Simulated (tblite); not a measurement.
# BSiPH3OF (SMILES FB1OP[SiH2]1) at GFN1-xTB

Aim: the energy difference between two shapes of BSiPH3OF at GFN1-xTB, from 2 runs. 

Program for the calculation: tblite 0.8.0.

33 further runs of the same task are left out: 33 set aside as unsound or not needed.

## Step 1: The system as given

The species is BSiPH3OF (8 atoms), meant as a singlet with charge 0. As SMILES, `FB1OP[SiH2]1`. The shape was relaxed beforehand at GFN1-xTB.

Bond lengths: F1–B2 1.338 Å, B2–O3 1.407 Å, O3–P4 1.707 Å, B2–Si5 2.006 Å, P4–Si5 2.277 Å, P4–H6 1.418 Å, Si5–H7 1.466 Å, Si5–H8 1.466 Å. Some angles: F1–B2–O3 116.5°, F1–B2–Si5 148.1°, O3–B2–Si5 95.4°, B2–O3–P4 112.1°, O3–P4–Si5 78.4°, B2–Si5–P4 74.1°, O3–P4–H6 95.7°, Si5–P4–H6 95.7°, B2–Si5–H7 119.6°, B2–Si5–H8 118.7°.

## Step 2: Vibrational wavenumbers at GFN1-xTB

File geom.xyz:

```xyz
8
start geometry
F      0.181053     2.509394     0.562233
B     -0.012459     1.208015     0.319177
O     -0.621509     0.461903     1.345033
P     -0.889340    -1.159797     0.885936
Si     0.155974    -0.329320    -0.958043
H      0.285038    -1.672787     1.493566
H      1.484146    -0.739801    -1.424512
H     -0.582893    -0.277606    -2.223400
```

File run.py:

```python
import json
import numpy as np
from tblite.interface import Calculator
from tblite.interface import symbols_to_numbers
from ase.data import atomic_masses

symbols = list(map(str, np.loadtxt("geom.xyz", skiprows=2, usecols=0, dtype=str, ndmin=1)))
numbers = np.array(symbols_to_numbers(symbols))
positions = np.loadtxt("geom.xyz", skiprows=2, usecols=(1, 2, 3), ndmin=2) / 0.5291772

xtb = Calculator("GFN1-xTB", numbers, positions, charge=0, uhf=0)
xtb.set("verbosity", 0)
xtb.set("accuracy", 0.01)
res = xtb.singlepoint()
h = 0.005  # bohr
n = positions.size
H, D = np.zeros((n, n)), np.zeros((n, 3))
for a in range(n):
    g, d = [], []
    for sign in (1, -1):
        x = positions.ravel().copy()
        x[a] += sign * h
        xtb.update(x.reshape(-1, 3))
        y = xtb.singlepoint()
        g.append(y.get('gradient').ravel())
        d.append(y.get('dipole'))
    H[a], D[a] = (g[0] - g[1]) / (2 * h), (d[0] - d[1]) / (2 * h)
mass = np.repeat(atomic_masses[numbers], 3)
H = (H + H.T) / 2 / np.sqrt(np.outer(mass, mass))
# project out translations and rotations
com = positions - atomic_masses[numbers] @ positions / atomic_masses[numbers].sum()
T = [np.tile(v, len(numbers)) for v in np.eye(3)] + [np.cross(com, v).ravel() for v in np.eye(3)]
U, sv, _ = np.linalg.svd((np.array(T) * np.sqrt(mass)).T)
Q = U[:, (sv > 1e-3 * sv.max()).sum():]
w, V = np.linalg.eigh(Q.T @ H @ Q)
freq = np.sign(w) * np.sqrt(np.abs(w)) * 5140.487
inten = (((Q @ V).T / np.sqrt(mass)) @ D) ** 2
inten = inten.sum(axis=1) * 974.88
print(f"E = {res.get('energy'):.8f} Eh, max gradient {np.abs(res.get('gradient')).max():.2e} Eh/bohr")
print("mode   frequency/cm^-1   IR/(km/mol)")
for i, (v, s) in enumerate(zip(freq, inten), 1):
    print(f"{i:4d} {v:14.2f} {s:14.3f}")
zpe = freq[freq > 0].sum() / 2 / 219474.63
print(f"imaginary modes: {(freq < -10).sum()}, zero-point energy {zpe:.6f} Eh = {zpe * 27.211386:.4f} eV")
out = {k: np.asarray(res.get(k)).tolist() for k in ("energy", "gradient", "charges", "dipole", "orbital-energies", "orbital-occupations")}
out.update(symbols=symbols, positions=(positions * 0.529177210903).tolist(), frequencies=freq.tolist(), intensities=inten.tolist(), zpe=zpe)
json.dump(out, open("results.json", "w"))
```

Command:

```console
$ python run.py
```

The program printed:

```text
E = -17.44194740 Eh, max gradient 1.90e-05 Eh/bohr
mode   frequency/cm^-1   IR/(km/mol)
   1          92.50          5.456
   2         227.22         57.236
   3         287.22          4.847
   4         364.73         11.826
   5         370.22         19.506
   6         448.86          2.723
   7         526.68          4.430
   8         537.56         33.560
   9         574.06        236.199
  10         632.75         73.337
  11         754.31        454.407
  12         878.05        110.522
  13         903.54        369.605
  14        1041.54        326.867
  15        1253.85        320.968
  16        2113.68        409.364
  17        2128.80        215.041
  18        2146.12        506.189
imaginary modes: 0, zero-point energy 0.034814 Eh = 0.9473 eV
```

Wall time 1.2 s (1 thread of Intel Xeon at 2.50GHz (Skylake/Cascade Lake), shared host).

## Step 3: The distorted shape: energy and forces at GFN1-xTB

File script.py:

```python
"""GFN1-xTB energy and gradient with ASE"""
import json
import numpy as np
from ase import Atoms
from tblite.ase import TBLite
from ase.units import kJ, mol as mol_
from ase.units import Debye

atoms = Atoms(
    symbols=["F", "B", "O", "P", "Si", "H", "H", "H"],
    positions=[
        [0.389282, 3.501127, 0.689100],
        [-0.049830, 1.182390, 0.384700],
        [-0.644380, 0.479340, 1.367300],
        [-0.856120, -1.141490, 0.813600],
        [0.204710, -0.207220, -1.017940],
        [0.316350, -1.619790, 1.415710],
        [1.497220, -0.838390, -1.320730],
        [-0.662060, -0.325410, -2.196460],
    ],
)
start = atoms.get_positions()

atoms.calc = TBLite(method="GFN1-xTB", accuracy=0.1, spin_polarization=1.0, verbosity=0)
print(f"Energy: {atoms.get_potential_energy() / (kJ / mol_):.6f} kJ/mol")
print(f"Dipole: {np.linalg.norm(atoms.get_dipole_moment()) / Debye:.4f} D")
for a, q in zip(atoms, atoms.get_charges()):
    print(f"{a.symbol}{a.index + 1} {q:+.4f}")
print("Forces (eV/angstrom):")
for a, F in zip(atoms, atoms.get_forces()):
    print(f"{a.symbol:<2} {F[0]:11.6f} {F[1]:11.6f} {F[2]:11.6f}")
json.dump(dict(energy=atoms.get_potential_energy(), forces=atoms.get_forces().tolist(), dipole=atoms.get_dipole_moment().tolist(), charges=atoms.get_charges().tolist(),
               symbols=atoms.get_chemical_symbols(), start=start.tolist(), final=atoms.positions.tolist()), open("results.json", "w"))
```

Command:

```console
$ python script.py
```

The program printed:

```text
Energy: -45440.053981 kJ/mol
Dipole: 8.5741 D
F1 -0.5147
B2 +0.4810
O3 -0.3721
P4 +0.1094
Si5 +0.3240
H6 +0.0635
H7 -0.0461
H8 -0.0450
Forces (eV/angstrom):
F    -0.486497   -2.621665   -0.369644
B     0.380350    2.352263    0.579086
O     0.070606    0.441553   -0.047412
P    -0.158449    0.106931   -0.086300
Si   -0.235632   -0.781363    0.166914
H     0.185324   -0.080386    0.113519
H    -0.043454    0.341585   -0.246046
H     0.287752    0.241082   -0.110116
```

It took 0.59 s on 1 thread of Intel Xeon at 2.50GHz (Skylake/Cascade Lake), shared host.

## Step 4: Summary of results

At GFN1-xTB:

| quantity | value |
| --- | --- |
| first shape: total energy | -17.44195 Eh |
| first shape: dipole moment | 2.98 D |
| first shape: HOMO energy | -11.12 eV |
| first shape: LUMO energy | -7.73 eV |
| first shape: HOMO–LUMO gap | 3.39 eV |
| first shape: largest force on an atom | 0.001 eV/Å |
| first shape: lowest harmonic wavenumber | 93 cm⁻¹ |
| first shape: highest harmonic wavenumber | 2146 cm⁻¹ |
| first shape: zero-point energy | 91.4 kJ/mol |
| distorted shape: total energy | -17.30720 Eh |
| distorted shape: dipole moment | 8.57 D |
| distorted shape: largest force on an atom | 2.692 eV/Å |
| energy change with the atoms displaced | 3.667 eV |

What this shows: With the atoms displaced the energy rises by 3.67 eV (85 kcal/mol). All 18 modes (first shape) are real, so the shape is a minimum at this level. Mulliken charges (first shape) run from -0.43 on O3 to +0.51 on B2.
